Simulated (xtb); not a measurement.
# C8H12Hf (Hf(vinyl)4): GFN2-xTB

Aim: a geometry optimisation of C8H12Hf (Hf(vinyl)4). 

The calculation is run with xtb 6.7.1.

1 further run of the same task is left out (set aside as unsound or not needed).

## (1) Starting point

C8H12Hf: 21 atoms, total charge 0, spin state singlet. As SMILES, `C=[CH][Hf]([CH]=C)([CH]=C)[CH]=C`. All atoms were displaced at random from a relaxed shape. The run starts from this shape.

Some bond lengths: Hf1–C2 2.361 Å, C2–C3 1.281 Å, Hf1–C7 2.308 Å, C7–C8 1.217 Å, Hf1–C12 2.178 Å, C12–C13 1.381 Å, Hf1–C17 2.146 Å, C17–C18 1.350 Å, C2–H4 1.133 Å, C3–H5 1.101 Å, C3–H6 1.152 Å, C7–H9 1.125 Å, C8–H10 1.141 Å, C8–H11 1.267 Å, C12–H14 1.177 Å, C13–H15 1.198 Å. Some angles: Hf1–C2–C3 112.1°, C2–Hf1–C7 108.3°, C2–Hf1–C12 108.2°, C2–Hf1–C17 106.2°, C7–Hf1–C12 108.6°, C7–Hf1–C17 110.4°, C12–Hf1–C17 115.0°, Hf1–C7–C8 114.2°, Hf1–C12–C13 112.6°, Hf1–C17–C18 109.8°.

## (2) A geometry optimisation at GFN2-xTB

detailed.inp

```
$opt
   hessian=lindh
$end
```

coord

```
$coord
     -0.097585457076     -0.052213132823     -0.176103577554  hf
     -0.150403302259     -0.106712834258      4.284783912238  c
      1.749810802358     -1.291098682867      5.205363993849  c
     -1.351664405161      1.150843209897      5.533344860039  h
      3.017098936055     -2.553530220423      4.141920617216  h
      2.142514788317     -1.493091508328      7.337145137778  h
      4.057601037535     -0.145678986947     -1.497778029117  c
      5.502013200893      1.038536786311     -0.155392179228  c
      4.990161982777     -1.138219839385     -3.129121900723  h
      4.973702468231      2.335871565389      1.484531048984  h
      7.849449890164      1.412041154843     -0.442365988514  h
     -1.796109092412      3.478305494031     -1.438119375363  c
     -4.404195706053      3.419024785502     -1.360583912469  c
     -1.254891530319      5.409983538624     -2.396853027430  h
     -5.584896588719      1.589108492720     -0.739374243521  h
     -5.689247265321      4.818744926012     -1.913801235454  h
     -2.034157892331     -3.409840716536     -1.370769536281  c
     -2.893397463937     -3.107805790037     -3.754073227398  c
     -2.679763925548     -5.252229201740     -0.377416101610  h
     -2.402635589372     -1.698731505210     -4.903877087926  h
     -3.905119036539     -4.710425824548     -4.821447234370  h
$end
```

On the command line:

```console
$ xtb --uhf 0 --input detailed.inp --opt normal --gfn 2 -- coord > run.log
```

The log of the run:

```text
* xtb version 6.7.1
   ID    Z sym.   atoms
    1   72 hf     1
    2    6 c      2, 3, 7, 8, 12, 13, 17, 18
    3    1 h      4-6, 9-11, 14-16, 19-21

           -------------------------------------------------
          |                Calculation Setup                |
           -------------------------------------------------

          program call               : xtb --uhf 0 --input detailed.inp --opt normal --gfn 2 -- coord
          coordinate file            : coord
          omp threads                :                     1

molecular fragmentation (1/2 indicates fragments):
111112111121111222222
# atoms in fragment 1/2:    13     8
 fragment masses (1/2) :      256.60       30.07
CMA distance (Bohr)    :   4.541
constraining FC (au)   :  0.0500

           -------------------------------------------------
          |                 G F N 2 - x T B                 |
           -------------------------------------------------

      * Hamiltonian:
        H0-scaling (s, p, d)           1.850000    2.230000    2.230000
        zeta-weighting                 0.500000
      * Dispersion:
        s8                             2.700000
        a1                             0.520000
        a2                             5.000000
        s9                             5.000000
      * Repulsion:
        kExp                           1.500000    1.000000
        rExp                           1.000000
      * Coulomb:
        alpha                          2.000000
        third order                    shell-resolved
        anisotropic                    true
        a3                             3.000000
        a5                             4.000000
        cn-shift                       1.200000
        cn-exp                         4.000000
        max-rad                        5.000000

          ...................................................
          :                      SETUP                      :
          :.................................................:
          :  # basis functions                  54          :
          :  # atomic orbitals                  53          :
          :  # shells                           31          :
          :  # electrons                        48          :
          :  max. iterations                   250          :
          :  Hamiltonian                  GFN2-xTB          :
          :  restarted?                      false          :
          :  GBSA solvation                  false          :
          :  PC potential                    false          :
          :  electronic temp.          300.0000000     K    :
          :  accuracy                    1.0000000          :
          :  -> integral cutoff          0.2500000E+02      :
          :  -> integral neglect         0.1000000E-07      :
          :  -> SCF convergence          0.1000000E-05 Eh   :
          :  -> wf. convergence          0.1000000E-03 e    :
          :  Broyden damping             0.4000000          :
          :  net charge                          0          :
          :  unpaired electrons                  0          :
          ...................................................

 iter      E             dE          RMSdq      gap      omega  full diag
   1     -7.1168101 -0.711681E+01  0.219E+01    0.06       0.0  T
   2    -18.9566010 -0.118398E+02  0.152E+01    0.14       1.0  T
   3    -21.6314251 -0.267482E+01  0.995E+00    2.18       1.0  T
[... 19 lines of this table left out ...]
  23    -24.8401808 -0.134603E-08  0.330E-04    2.19      66.1  T

   *** convergence criteria satisfied after 23 iterations ***

         #    Occupation            Energy/Eh            Energy/eV
      -------------------------------------------------------------
         1        2.0000           -0.6509043             -17.7120
       ...           ...                  ...                  ...
        18        2.0000           -0.4118181             -11.2061
        19        2.0000           -0.4058580             -11.0440
        20        2.0000           -0.4011748             -10.9165
[... 8 lines of this table left out ...]
        29                         -0.2313522              -6.2954
       ...                                ...                  ...
        53                          0.9997830              27.2055
      -------------------------------------------------------------
                  HL-Gap            0.0803888 Eh            2.1875 eV
             Fermi-level           -0.2930065 Eh           -7.9731 eV

 SCC (total)                   0 d,  0 h,  0 min,  0.066 sec
 SCC setup                      ...        0 min,  0.000 sec (  0.443%)
 Dispersion                     ...        0 min,  0.000 sec (  0.515%)
 classical contributions        ...        0 min,  0.000 sec (  0.131%)
 integral evaluation            ...        0 min,  0.007 sec ( 10.270%)
 iterations                     ...        0 min,  0.042 sec ( 63.530%)
 molecular gradient             ...        0 min,  0.016 sec ( 24.475%)
 printout                       ...        0 min,  0.000 sec (  0.578%)

[... 3 lines left out ...]
         :: total energy             -24.411878304324 Eh    ::
[... 39 lines left out ...]
          :   energy convergence         0.5000000E-05 Eh   :
          :   grad. convergence          0.1000000E-02 Eh/α :
[... 26 lines left out ...]
 * total energy  :   -24.4118783 Eh     change       -0.1736463E-08 Eh
[... 16 lines left out ...]
 * total energy  :   -24.4641238 Eh     change       -0.5224551E-01 Eh
[... 16 lines left out ...]
 * total energy  :   -24.4755536 Eh     change       -0.1142983E-01 Eh
[... 16 lines left out ...]
 * total energy  :   -24.4764123 Eh     change       -0.8586159E-03 Eh
[... 16 lines left out ...]
 * total energy  :   -24.4767794 Eh     change       -0.3671257E-03 Eh
[... 16 lines left out ...]
 * total energy  :   -24.4770583 Eh     change       -0.2789410E-03 Eh
[... 16 lines left out ...]
 * total energy  :   -24.4771427 Eh     change       -0.8439179E-04 Eh
[... 16 lines left out ...]
 * total energy  :   -24.4771758 Eh     change       -0.3308876E-04 Eh
[... 18 lines left out ...]
 * total energy  :   -24.4771930 Eh     change       -0.1714532E-04 Eh
[... 16 lines left out ...]
 * total energy  :   -24.4772091 Eh     change       -0.1617228E-04 Eh
[... 16 lines left out ...]
 * total energy  :   -24.4772156 Eh     change       -0.6508894E-05 Eh
[... 17 lines left out ...]
 * total energy  :   -24.4772255 Eh     change       -0.9837378E-05 Eh
[... 17 lines left out ...]
 * total energy  :   -24.4772290 Eh     change       -0.3557744E-05 Eh
[... 4 lines left out ...]
   *** GEOMETRY OPTIMIZATION CONVERGED AFTER 13 ITERATIONS ***
[... 2 lines left out ...]
 total energy gain   :        -0.0653507 Eh      -41.0082 kcal/mol
[... 15 lines left out ...]
 final structure:
[... 40 lines left out ...]
          |                Final Singlepoint                |
[... 18 lines left out ...]
          :  -> SCF convergence          0.1000000E-05 Eh   :
          :  -> wf. convergence          0.1000000E-03 e    :
[... 10 lines left out ...]
   *** convergence criteria satisfied after 3 iterations ***
[... 16 lines left out ...]
 SCC (total)                   0 d,  0 h,  0 min,  0.029 sec
 SCC setup                      ...        0 min,  0.000 sec (  0.681%)
 Dispersion                     ...        0 min,  0.000 sec (  0.682%)
 classical contributions        ...        0 min,  0.000 sec (  0.254%)
 integral evaluation            ...        0 min,  0.006 sec ( 19.970%)
 iterations                     ...        0 min,  0.007 sec ( 23.758%)
 molecular gradient             ...        0 min,  0.015 sec ( 53.390%)
 printout                       ...        0 min,  0.000 sec (  1.079%)

         :::::::::::::::::::::::::::::::::::::::::::::::::::::
         ::                     SUMMARY                     ::
         :::::::::::::::::::::::::::::::::::::::::::::::::::::
         :: total energy             -24.477229038856 Eh    ::
         :: gradient norm              0.000704661944 Eh/a0 ::
         :: HOMO-LUMO gap              2.386959922061 eV    ::
         ::.................................................::
         :: SCC energy               -24.882603386418 Eh    ::
         :: -> isotropic ES           -0.032581774570 Eh    ::
         :: -> anisotropic ES          0.002404302613 Eh    ::
         :: -> anisotropic XC          0.020416041638 Eh    ::
         :: -> dispersion             -0.014232962683 Eh    ::
         :: repulsion energy           0.405374347562 Eh    ::
         :: add. restraining           0.000000000000 Eh    ::
         :: total charge               0.000000000000 e     ::
         :::::::::::::::::::::::::::::::::::::::::::::::::::::

           -------------------------------------------------
          |                Property Printout                |
           -------------------------------------------------

    * Orbital Energies and Occupations

         #    Occupation            Energy/Eh            Energy/eV
      -------------------------------------------------------------
         1        2.0000           -0.6439530             -17.5229
       ...           ...                  ...                  ...
        12        2.0000           -0.4813223             -13.0974
        13        2.0000           -0.4574657             -12.4483
        14        2.0000           -0.4453486             -12.1186
[... 20 lines of this table left out ...]
        35                          0.1119604               3.0466
       ...                                ...                  ...
        53                          0.8400626              22.8593
      -------------------------------------------------------------
                  HL-Gap            0.0877192 Eh            2.3870 eV
             Fermi-level           -0.2900685 Eh           -7.8932 eV

     #   Z          covCN         q      C6AA      α(0)
     1  72 hf       3.909     0.901   136.285    23.272
     2   6 c        2.699    -0.222    33.895     9.529
     3   6 c        2.999    -0.083    30.074     8.996
[... 17 lines of this table left out ...]
    21   1 h        0.925     0.017     2.775     2.605

 Mol. C6AA /au·bohr⁶  :       5803.697489
 Mol. C8AA /au·bohr⁸  :     225545.278820
 Mol. α(0) /au        :        127.829491

Wiberg/Mayer (AO) data.
largest (>0.10) Wiberg bond orders for each atom

 ---------------------------------------------------------------------------
     #   Z sym  total        # sym  WBO       # sym  WBO       # sym  WBO
 ---------------------------------------------------------------------------
     1  72 hf   3.604 --    12 c    0.686     2 c    0.686     7 c    0.686
                            17 c    0.686
     2   6 c    3.836 --     3 c    1.976     4 h    0.927     1 hf   0.686
     3   6 c    3.986 --     2 c    1.976     6 h    0.965     5 h    0.921
     4   1 h    0.997 --     2 c    0.927
[... 16 lines of this table left out ...]
    21   1 h    0.998 --    18 c    0.965
 ---------------------------------------------------------------------------

Topologies differ in total number of bonds
Writing topology from bond orders to xtbtopo.mol

molecular dipole:
                 x           y           z       tot (Debye)
 q only:       -0.002       0.001      -0.004
   full:        0.003       0.000       0.003       0.012
molecular quadrupole (traceless):
                xx          xy          yy          xz          yz          zz
 q only:       -0.845       0.079       0.881      -1.169      -0.052      -0.036
  q+dip:        0.489      -0.005      -0.581       0.528       0.013       0.093
   full:       -0.092       0.016       0.100      -0.168      -0.011      -0.008

           -------------------------------------------------
          |                Geometry Summary                 |
           -------------------------------------------------

      molecular mass/u    :      286.6661549
   center of mass at/Å    :        0.0000931      -0.0074573      -0.0146755
  moments of inertia/u·Å² :        0.4098791E+03   0.6173521E+03   0.6286847E+03
rotational constants/cm⁻¹ :        0.4112831E-01   0.2730635E-01   0.2681413E-01

 * 12 selected distances

     #   Z          #   Z                                           value/Å
     2   6 c        3   6 c                                       1.3336973
     3   6 c        5   1 h                                       1.0923449
     3   6 c        6   1 h                                       1.0894505
     7   6 c        8   6 c                                       1.3337589
     8   6 c       10   1 h                                       1.0926708
     8   6 c       11   1 h                                       1.0895960
    12   6 c       13   6 c                                       1.3338259
    13   6 c       15   1 h                                       1.0930383
    13   6 c       16   1 h                                       1.0894064 (min)
    17   6 c       18   6 c                                       1.3338878 (max)
    18   6 c       20   1 h                                       1.0934192
    18   6 c       21   1 h                                       1.0894839

 * 2 distinct bonds (by element types)

   Z      Z             #   av. dist./Å        max./Å        min./Å
   1 H    6 C           8     1.0911762     1.0934192     1.0894064
   6 C    6 C           4     1.3337925     1.3338878     1.3336973

optimized geometry written to: xtbopt.coord

           -------------------------------------------------
          | TOTAL ENERGY              -24.477229038856 Eh   |
          | GRADIENT NORM               0.000704661944 Eh/α |
          | HOMO-LUMO GAP               2.386959922061 eV   |
           -------------------------------------------------

------------------------------------------------------------------------
------------------------------------------------------------------------
 total:
 * wall-time:     0 d,  0 h,  0 min,  0.634 sec
 *  cpu-time:     0 d,  0 h,  0 min,  0.634 sec
 * ratio c/w:     0.999 speedup
 SCF:
 * wall-time:     0 d,  0 h,  0 min,  0.066 sec
 *  cpu-time:     0 d,  0 h,  0 min,  0.066 sec
 * ratio c/w:     1.000 speedup
 ANC optimizer:
 * wall-time:     0 d,  0 h,  0 min,  0.541 sec
 *  cpu-time:     0 d,  0 h,  0 min,  0.540 sec
 * ratio c/w:     0.999 speedup
```

Standard error:

```text
normal termination of xtb
```

Run time: 0.69 s. Hardware: 1 thread of Intel Xeon at 2.50GHz (Skylake/Cascade Lake), shared host.

Steps, from the record of the run:

```csv
step,energy from the first frame kept (eV)
0,0.0000
1,-1.4217
2,-1.7327
3,-1.7561
4,-1.7660
5,-1.7736
6,-1.7759
7,-1.7768
8,-1.7773
9,-1.7777
10,-1.7779
11,-1.7782
12,-1.7783
```

After the run. Some bond lengths: Hf1–C2 2.252 Å, C2–C3 1.334 Å, Hf1–C7 2.252 Å, C7–C8 1.334 Å, Hf1–C12 2.252 Å, C12–C13 1.334 Å, Hf1–C17 2.253 Å, C17–C18 1.334 Å, C2–H4 1.102 Å, C3–H5 1.092 Å, C3–H6 1.089 Å, C7–H9 1.102 Å, C8–H10 1.093 Å, C8–H11 1.090 Å, C12–H14 1.102 Å, C13–H15 1.093 Å. Some angles: Hf1–C2–C3 113.6°, C2–Hf1–C7 111.5°, C2–Hf1–C12 108.2°, C2–Hf1–C17 109.1°, C7–Hf1–C12 109.1°, C7–Hf1–C17 108.4°, C12–Hf1–C17 110.5°, Hf1–C7–C8 113.2°, Hf1–C12–C13 112.1°, Hf1–C17–C18 112.1°.

## (3) What came out

Level: GFN2-xTB.

| quantity | value |
| --- | --- |
| total energy at the end | -24.47723 Eh |
| dipole moment | 0.01 D |
| HOMO energy | -9.09 eV |
| LUMO energy | -6.70 eV |
| HOMO–LUMO gap | 2.39 eV |
| dispersion energy | -37.37 kJ/mol |
| mean polarisability (D4 model) | 127.8 bohr³ |

**Reading.** At the final geometry: Some bond lengths: Hf1–C2 2.252 Å, C2–C3 1.334 Å, Hf1–C7 2.252 Å, C7–C8 1.334 Å, Hf1–C12 2.252 Å, C12–C13 1.334 Å, Hf1–C17 2.253 Å, C17–C18 1.334 Å, C2–H4 1.102 Å, C3–H5 1.092 Å, C3–H6 1.089 Å, C7–H9 1.102 Å, C8–H10 1.093 Å, C8–H11 1.090 Å, C12–H14 1.102 Å, C13–H15 1.093 Å. Some angles: Hf1–C2–C3 113.6°, C2–Hf1–C7 111.5°, C2–Hf1–C12 108.2°, C2–Hf1–C17 109.1°, C7–Hf1–C12 109.1°, C7–Hf1–C17 108.4°, C12–Hf1–C17 110.5°, Hf1–C7–C8 113.2°, Hf1–C12–C13 112.1°, Hf1–C17–C18 112.1°. The optimisation took 13 steps and changed the energy by -1.778 eV.
